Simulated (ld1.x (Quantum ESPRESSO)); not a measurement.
# Tb: related potentials compared

Aim: generate and test one potential in full, then change a few of its settings and see what happens to hardness, ghosts and transferability.

Program: ld1.x (Quantum ESPRESSO) 7.5. Reference atom: BLYP, scalar-relativistic, spherical and spin-unpolarised. All values are calculated.

## Step 1: Starting point

Typed settings, in words:

- element: terbium (Tb, Z = 65)
- type: PAW
- frozen core: [Kr] 4d10 4f8
- valence charge: 11
- reference configuration: 5s2 5p6 5d1 6s2 6p0
- partial waves: 5s (bound): rcut 1.85, rcutus 2.15 bohr; 6s (bound): rcut 1.85, rcutus 2.15 bohr; 5p (bound): rcut 2.15, rcutus 2.50 bohr; 6p (bound, empty): rcut 2.15, rcutus 2.50 bohr; 5d (bound): rcut 2.55, rcutus 2.95 bohr; 5d channel at 0.85 Ry: rcut 2.55, rcutus 2.95 bohr
- local potential: all-electron potential smoothed inside 1.85 bohr (lloc = -1)
- core correction: not asked for
- augmentation charge: BESSEL, radius 1.80 bohr

The outer shells as boxes (Hund's rule for the drawing; the calculation is spin-unpolarised):

```
[Kr] core
4d [↑↓][↑↓][↑↓][↑↓][↑↓]
4f [↑↓][↑ ][↑ ][↑ ][↑ ][↑ ][↑ ]
5s [↑↓]
5p [↑↓][↑↓][↑↓]
5d [↑ ][  ][  ][  ][  ]
6s [↑↓]
6p [  ][  ][  ]
```

An earlier all-electron run gives the scale for the radii.

All-electron outer shells of the reference configuration (BLYP, scalar-relativistic, ld1.x):

```csv
shell,level (eV),outermost node (bohr),outermost maximum (bohr)
4d,-153.56,0.26,0.55
5s,-51.04,0.64,1.18
5p,-27.65,0.69,1.33
4f,-8.72,–,0.55
6s,-4.06,1.57,3.32
5d,-2.27,0.77,1.97
6p,-1.20,1.90,4.60
```

## Step 2: Generation of the first potential

Contents of Tb.in:

```
 &input
   title='Tb', zed=65., rel=1, dft='BLYP', iswitch=3,
   config='[Xe] 4f8 5d1 6s2 6p0',
   nld=3, rlderiv=3.20, eminld=-6.0, emaxld=5.0, deld=0.02
 /
 &inputp
   pseudotype=3, lpaw=.true., tm=.true., lloc=-1, rcloc=1.85,
   nlcc=.false.,
   which_augfun='BESSEL', rmatch_augfun=1.80,
   file_pseudopw='Tb.UPF', file_wfcaegen='ae.wfc', file_wfcncgen='nc.wfc', file_beta='beta', file_chi='chi', file_wfcusgen='us.wfc'
 /
6
5S  1  0   2.00   0.00  1.85  2.15  0.0
6S  2  0   2.00   0.00  1.85  2.15  0.0
5P  2  1   6.00   0.00  2.15  2.50  0.0
6P  3  1   0.00   0.00  2.15  2.50  0.0
5D  3  2   1.00   0.00  2.55  2.95  0.0
5D  3  2   0.00   0.85  2.55  2.95  0.0
 &test
   configts(1)='5s2 5p6 5d1 6s2 6p0'
 /
```

Launch:

```
ld1.x < Tb.in > Tb.out
```

Output in Tb.out (without the banner and most projector matrices):

```text
     Program LD1 v.7.5
     --------------------------- All-electron run ----------------------------

     Tb
     scalar relativistic calculation

     atomic number is 65.00
     dft =BLYP   lsd =0 sic =0 latt =0  beta=0.20 tr2=1.0E-14
     Exchange-correlation= BLYP
                           (   1   3   1   3   0   0   0)
     mesh =1263 r(mesh) =  99.54529 a.u. xmin = -7.00 dx = 0.01250
     1 Ry =  13.60569312 eV, c = 137.03599908

     n l     nl                  e(Ry)          e(Ha)          e(eV)
     1 0     1S 1( 2.00)     -3812.7120     -1906.3560    -51874.5893
     2 0     2S 1( 2.00)      -632.4442      -316.2221     -8604.8413
     2 1     2P 1( 6.00)      -562.0221      -281.0110     -7646.7001
     3 0     3S 1( 2.00)      -140.6959       -70.3479     -1914.2652
     3 1     3P 1( 6.00)      -118.9848       -59.4924     -1618.8703
     4 0     4S 1( 2.00)       -28.2651       -14.1326      -384.5668
     4 1     4P 1( 6.00)       -21.1079       -10.5539      -287.1875
     3 2     3D 1(10.00)       -90.6991       -45.3496     -1234.0242
     5 0     5S 1( 2.00)        -3.7514        -1.8757       -51.0408
     5 1     5P 1( 6.00)        -2.0319        -1.0160       -27.6460
     4 2     4D 1(10.00)       -11.2867        -5.6434      -153.5640
     4 3     4F 1( 8.00)        -0.6409        -0.3204        -8.7193
     5 2     5D 1( 1.00)        -0.1672        -0.0836        -2.2744
     6 0     6S 1( 2.00)        -0.2981        -0.1490        -4.0554
     6 1     6P 1( 0.00)        -0.0879        -0.0439        -1.1957

     final scf error:  6.4E-15 reached in  35 iterations

     Etot =  -23419.259405 Ry,  -11709.629702 Ha, -318635.256626 eV

     Ekin =   25209.736706 Ry,   12604.868353 Ha,  342995.941331 eV
     Encl =  -57205.017705 Ry,  -28602.508852 Ha, -778313.915986 eV
     Eh   =    9088.687538 Ry,    4544.343769 Ha,  123657.893527 eV
     Exc  =    -512.665943 Ry,    -256.332972 Ha,   -6975.175497 eV

     normalization and overlap integrals

     s(1S/1S) =  1.000000  <r> =   0.0215  <r2> =    0.0006  r(max) =   0.0136
     s(2S/2S) =  1.000000  <r> =   0.0915  <r2> =    0.0099  r(max) =   0.0772
     s(2P/2P) =  1.000000  <r> =   0.0809  <r2> =    0.0080  r(max) =   0.0632
     s(3S/3S) =  1.000000  <r> =   0.2394  <r2> =    0.0655  r(max) =   0.2205
     s(3P/3P) =  1.000000  <r> =   0.2381  <r2> =    0.0657  r(max) =   0.2150
     s(4S/4S) =  1.000000  <r> =   0.5408  <r2> =    0.3301  r(max) =   0.5031
     s(4P/4P) =  1.000000  <r> =   0.5727  <r2> =    0.3730  r(max) =   0.5289
     s(3D/3D) =  1.000000  <r> =   0.2165  <r2> =    0.0551  r(max) =   0.1761
     s(5S/5S) =  1.000000  <r> =   1.3065  <r2> =    1.9213  r(max) =   1.1772
     s(5P/5P) =  1.000000  <r> =   1.5361  <r2> =    2.6852  r(max) =   1.3339
     s(4D/4D) =  1.000000  <r> =   0.6214  <r2> =    0.4480  r(max) =   0.5491
     s(4F/4F) =  1.000000  <r> =   0.8415  <r2> =    0.9363  r(max) =   0.5491
     s(5D/5D) =  1.000000  <r> =   2.8554  <r2> =   10.1946  r(max) =   1.9652
     s(6S/6S) =  1.000000  <r> =   3.9314  <r2> =   17.6349  r(max) =   3.3222
     s(6P/6P) =  1.000000  <r> =   5.7637  <r2> =   38.7432  r(max) =   4.5980

     ------------------------ End of All-electron run ------------------------

     --------------------- Generating PAW atomic setup --------------------

      Generating local potential from pseudized AE potential:
      Matching radius rcloc =   1.8500

      Local pseudo, rcloc= 1.869 Estimated cut-off energy=     7.16 Ry

      Computing core charge for PAW:

       r > 1.01 : true rho core
       r < 1.01 : rho core = a sin(br)/r    a=  20.92  b=   2.62

      Integrated core pseudo-charge :  11.54
      Wfc-us  5S rcutus= 2.172  Estimated cut-off energy=    11.80 Ry
      Wfc-us  6S rcutus= 2.172  Estimated cut-off energy=    23.88 Ry
      Wfc-us  5P rcutus= 2.523  Estimated cut-off energy=    13.49 Ry
      Wfc-us  6P rcutus= 2.523  Estimated cut-off energy=    25.11 Ry
      Wfc-us  5D rcutus= 2.932  Estimated cut-off energy=    13.32 Ry
      Wfc-us  5D rcutus= 2.932  Estimated cut-off energy=    22.40 Ry

     Required augmentation: BESSEL   radius:    1.800000
     Suggested rho cutoff for augmentation:  30.62 Ry

     Estimated PAW energy = -573.664204 Ryd

     The PAW screened D coefficients
     6.45702     3.72382     0.00000     0.00000     0.00000     0.00000
     3.72382     1.94335     0.00000     0.00000     0.00000     0.00000
     0.00000     0.00000     0.21240     0.80278     0.00000     0.00000
     0.00000     0.00000     0.80278     0.45794     0.00000     0.00000
     0.00000     0.00000     0.00000     0.00000     0.07031     0.07169
     0.00000     0.00000     0.00000     0.00000     0.07169     0.20928

     The PAW descreened D coefficients (US)
     2.85756     0.74073     0.00000     0.00000     0.00000     0.00000
     0.74073     0.03236     0.00000     0.00000     0.00000     0.00000
     0.00000     0.00000     2.78886    -0.45371     0.00000     0.00000
     0.00000     0.00000    -0.45371    -0.75289     0.00000     0.00000
     0.00000     0.00000     0.00000     0.00000     1.41744     0.65810
     0.00000     0.00000     0.00000     0.00000     0.65810    -0.12381

     ------------------- End of pseudopotential generation -------------------

     [... the all-electron block is printed once more ...]


     Computing logarithmic derivative in   3.22000
     Message from routine run_pseudo:
     Warning: convergence not achieved
     Computing logarithmic derivative in   3.22000
     Computing the partial wave expansion
     R is outside the sphere for l=    0 j= 0.00
     R is outside the sphere for l=    0 j= 0.00
     R is outside the sphere for l=    1 j= 0.00
     R is outside the sphere for l=    1 j= 0.00
     R is outside the sphere for l=    2 j= 0.00
     R is outside the sphere for l=    2 j= 0.00

     ---------------------- Testing the pseudopotential ----------------------

     Tb
     scalar relativistic calculation

     atomic number is 65.00   valence charge is 11.00
     dft = SLA  LYP  B88  BLYP   lsd =0 sic =0 latt =0  beta=0.20 tr2=1.0E-14
     mesh =1263 r(mesh) =  99.54529 xmin = -7.00 dx = 0.01250

     n l     nl             e AE (Ry)        e PS (Ry)    De AE-PS (Ry)
     1 0     5S   1( 2.00)       -3.75143       -3.76468        0.01326  !
     2 1     5P   1( 6.00)       -2.03194       -2.04647        0.01452  !
     3 2     5D   1( 1.00)       -0.16717       -0.16922        0.00205
     2 0     6S   1( 2.00)       -0.29807       -0.28786       -0.01020  !
     3 1     6P   1( 0.00)       -0.08788       -0.08411       -0.00377

     eps = 4.7E-10  iter =201

     Etot =  -23419.259405 Ry,  -11709.629702 Ha, -318635.256626 eV
     Etotps =  -573.354635 Ry,    -286.677317 Ha,   -7800.887210 eV

     Ekin =     148.013107 Ry,      74.006553 Ha,    2013.820906 eV
     Encl =    -265.619146 Ry,    -132.809573 Ha,   -3613.932585 eV
     Ehrt =      56.931174 Ry,      28.465587 Ha,     774.588089 eV
     Ecxc =    -512.679770 Ry,    -256.339885 Ha,   -6975.363621 eV

     ---------------------- End of pseudopotential test ----------------------
```

Wall time 12 s (1 thread, shared host). This counts the later configuration tests of the new file too.

Partial waves on a coarse radial grid (AE all-electron, PS pseudo):

| r (bohr) | 6p AE | 6p PS | 5s AE | 5s PS |
| --- | --- | --- | --- | --- |
| 0.148 | -0.0653 | -0.0215 | 0.3147 | 0.2811 |
| 0.295 | 0.0248 | -0.0809 | -0.1457 | 0.5418 |
| 0.443 | 0.1073 | -0.1667 | -0.5545 | 0.7691 |
| 0.590 | 0.0548 | -0.2603 | -0.1896 | 0.9467 |
| 0.738 | -0.0435 | -0.3443 | 0.3637 | 1.0686 |
| 0.885 | -0.1254 | -0.4016 | 0.7731 | 1.1302 |
| 1.033 | -0.1727 | -0.4228 | 0.9849 | 1.1347 |
| 1.180 | -0.1856 | -0.4050 | 1.0374 | 1.0891 |
| 1.328 | -0.1716 | -0.3526 | 0.9889 | 1.0037 |
| 1.475 | -0.1392 | -0.2762 | 0.8875 | 0.8926 |
| 1.623 | -0.0949 | -0.1873 | 0.7643 | 0.7679 |
| 1.770 | -0.0448 | -0.0987 | 0.6407 | 0.6433 |
| 1.918 | 0.0080 | -0.0175 | 0.5256 | 0.5267 |
| 2.065 | 0.0603 | 0.0513 | 0.4253 | 0.4254 |
| 2.213 | 0.1109 | 0.1091 | 0.3397 | 0.3397 |
| 2.360 | 0.1582 | 0.1581 | 0.2693 | 0.2693 |
| 2.508 | 0.2022 | 0.2022 | 0.2117 | 0.2117 |
| 2.655 | 0.2421 | 0.2421 | 0.1657 | 0.1657 |
| 2.802 | 0.2779 | 0.2779 | 0.1291 | 0.1291 |
| 2.950 | 0.3101 | 0.3101 | 0.1001 | 0.1001 |
| 3.098 | 0.3384 | 0.3384 | 0.0773 | 0.0773 |
| 3.245 | 0.3628 | 0.3628 | 0.0596 | 0.0596 |
| 3.393 | 0.3839 | 0.3839 | 0.0458 | 0.0458 |
| 3.540 | 0.4017 | 0.4017 | 0.0352 | 0.0352 |
| 3.688 | 0.4165 | 0.4165 | 0.0270 | 0.0270 |
| 3.835 | 0.4284 | 0.4284 | 0.0207 | 0.0207 |

(Continued in part 2 of 3.)
